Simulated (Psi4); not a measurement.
# ZrO (SMILES [O][Zr]): MP2/def2-TZVP (core potential)

Aim: the energy change on altering one bond length of ZrO at MP2/def2-TZVP (core potential), from 2 runs. 

The results are computed with Psi4 1.11.

## 1. The structure to begin with

ZrO has 2 atoms, charge 0, and is taken as a singlet. SMILES: `[O][Zr]`. The bond length is the measured one.

Bond lengths: O1–Zr2 1.712 Å.

## 2. The energy at MP2/def2-TZVP (core potential)

Input file calc.in:

```
memory 1600 MB

molecule geom {
  0 1
  O
  Zr 1 R2

  R2 = 1.7116
  symmetry c1
}

set {
  basis def2-TZVP
  reference rhf
  puream true
  e_convergence 1e-09
  d_convergence 1e-08
  scf_type pk
  num_frozen_docc 1
  mp2_type conv
}

energy("mp2")
print_variables()
```

Started as:

```console
psi4 calc.in calc.out -n 1
```

calc.out:

```text
[...]
    !!!  WARNING: ECP capability is in beta. Please check occupations closely.  !!!
[...]
  Running in c1 symmetry.
[...]
  Nuclear repulsion =   29.680423127085774
[...]
  Multiplicity = 1
[...]
  Nalpha       = 10
  Nbeta        = 10
[...]
    Number of basis functions: 71
[...]
   @RHF iter   1:  -121.04551253594042   -3.66864e-01   1.19073e-02 ADIIS/DIIS
[...]
   @RHF iter  17:  -121.38769061565220   -3.96483e-12   4.30856e-09 DIIS
[...]
    Orbital Energies [Eh]
    ---------------------
    Doubly Occupied:
       1A    -20.551543     2A     -2.629372     3A     -1.657848
       4A     -1.593495     5A     -1.593495     6A     -1.164256
       7A     -0.504951     8A     -0.494735     9A     -0.494735
      10A     -0.247409
[...]
  @RHF Final Energy:  -121.38769061565220
   => Energetics <=
    Nuclear Repulsion Energy =             29.6804231270857741
    One-Electron Energy =                -240.2725512291239625
    Two-Electron Energy =                  89.2044374863859986
    Total Energy =                       -121.3876906156522040
[...]
 Multipole Moments:
 ------------------------------------------------------------------------------------
     Multipole            Electronic (a.u.)      Nuclear  (a.u.)        Total (a.u.)
 ------------------------------------------------------------------------------------
 L = 1.  Multiply by 2.5417464519 to convert [e a0] to [Debye]
 Dipole X            :          0.0000001            0.0000000            0.0000001
 Dipole Y            :          0.0000001            0.0000000            0.0000001
 Dipole Z            :         17.2900598          -16.1050990            1.1849608
 Magnitude           :                                                    1.1849608
[...]
	SCS-MP2 Total Energy (a.u.)        :  -121.91130305095341
	SOS-MP2 Total Energy (a.u.)        :  -121.85703578927478
	SCSN-MP2 Total Energy (a.u.)       :  -121.67422175731541
[...]
	SOS-PI-MP2 Total Energy (a.u.)     :  -121.93525998487854
[...]
	MP2 Total Energy (a.u.)            :  -121.94161337870693
[...]
```

Wall time 1.9 s (1 thread of Intel Xeon 6975P-C (Granite Rapids), shared host); peak memory 0.3 GiB.

## 3. The distorted shape

Input file job.in:

```
memory 1600 mb

molecule m {
  0 1
  O      0.00000000     0.00000000    -0.97037436
  Zr     0.00000000     0.00000000     3.23445523
  units bohr
  symmetry c1
}

set puream true
set e_convergence 1e-09
set d_convergence 1e-08
set scf_type pk
set num_frozen_docc 1
set mp2_type conv

energy('mp2/def2-TZVP')
print_variables()
```

Started as:

```console
psi4 -n 1 job.in job.out
```

job.out:

```text
[...]
    !!!  WARNING: ECP capability is in beta. Please check occupations closely.  !!!
[...]
  Running in c1 symmetry.
[...]
  Nuclear repulsion =   22.830889562875246
[...]
  Multiplicity = 1
[...]
  Nalpha       = 10
  Nbeta        = 10
[...]
    Number of basis functions: 71
[...]
   @RHF iter   1:  -120.72978582986445   -4.45991e-01   1.26914e-02 ADIIS/DIIS
[...]
   @RHF iter  25:  -121.23851268326106   -1.52198e-11   8.50322e-09 DIIS
[...]
    Orbital Energies [Eh]
    ---------------------
    Doubly Occupied:
       1A    -20.500538     2A     -2.681622     3A     -1.645571
       4A     -1.645571     5A     -1.639179     6A     -1.102105
       7A     -0.385438     8A     -0.367546     9A     -0.367545
      10A     -0.288148
[...]
  @RHF Final Energy:  -121.23851268326106
   => Energetics <=
    Nuclear Repulsion Energy =             22.8308895628752460
    One-Electron Energy =                -226.8922762302002525
    Two-Electron Energy =                  82.8228739840639321
    Total Energy =                       -121.2385126832610638
[...]
 Multipole Moments:
 ------------------------------------------------------------------------------------
     Multipole            Electronic (a.u.)      Nuclear  (a.u.)        Total (a.u.)
 ------------------------------------------------------------------------------------
 L = 1.  Multiply by 2.5417464519 to convert [e a0] to [Debye]
 Dipole X            :          0.0000013            0.0000000            0.0000013
 Dipole Y            :         -0.0000048            0.0000000           -0.0000048
 Dipole Z            :         24.0544398          -20.9368168            3.1176230
 Magnitude           :                                                    3.1176230
[...]
	SCS-MP2 Total Energy (a.u.)        :  -121.80276976563768
	SOS-MP2 Total Energy (a.u.)        :  -121.74463250715594
	SCSN-MP2 Total Energy (a.u.)       :  -121.54547740804469
[...]
	SOS-PI-MP2 Total Energy (a.u.)     :  -121.82898581113841
[...]
	MP2 Total Energy (a.u.)            :  -121.83469097861870
[...]
```

Wall time 2 s (1 thread of Intel Xeon 6975P-C (Granite Rapids), shared host); peak memory 0.3 GiB.

## 4. Results

Level: MP2/def2-TZVP (core potential), 1 core orbital frozen.

| quantity | value |
| --- | --- |
| first shape: total energy | -121.94161 Eh |
| first shape: HOMO energy (Hartree–Fock orbitals) | -6.73 eV |
| first shape: LUMO energy (Hartree–Fock orbitals) | 0.32 eV |
| first shape: HOMO–LUMO gap (Hartree–Fock orbitals) | 7.05 eV |
| first shape: correlation energy (1 core orbital frozen) | -553.9 mEh |
| distorted shape: total energy | -121.83469 Eh |
| distorted shape: HOMO energy (Hartree–Fock orbitals) | -7.84 eV |
| distorted shape: LUMO energy (Hartree–Fock orbitals) | -0.41 eV |
| distorted shape: HOMO–LUMO gap (Hartree–Fock orbitals) | 7.43 eV |
| distorted shape: correlation energy (1 core orbital frozen) | -596.2 mEh |
| energy change with the O1–Zr2 bond stretched from 1.712 to 2.225 Å | 2.910 eV |

**Reading.** With the O1–Zr2 bond stretched from 1.712 to 2.225 Å the energy rises by 2.91 eV (281 kJ/mol). The first shape isn't relaxed at this level, so the change isn't measured from a minimum.
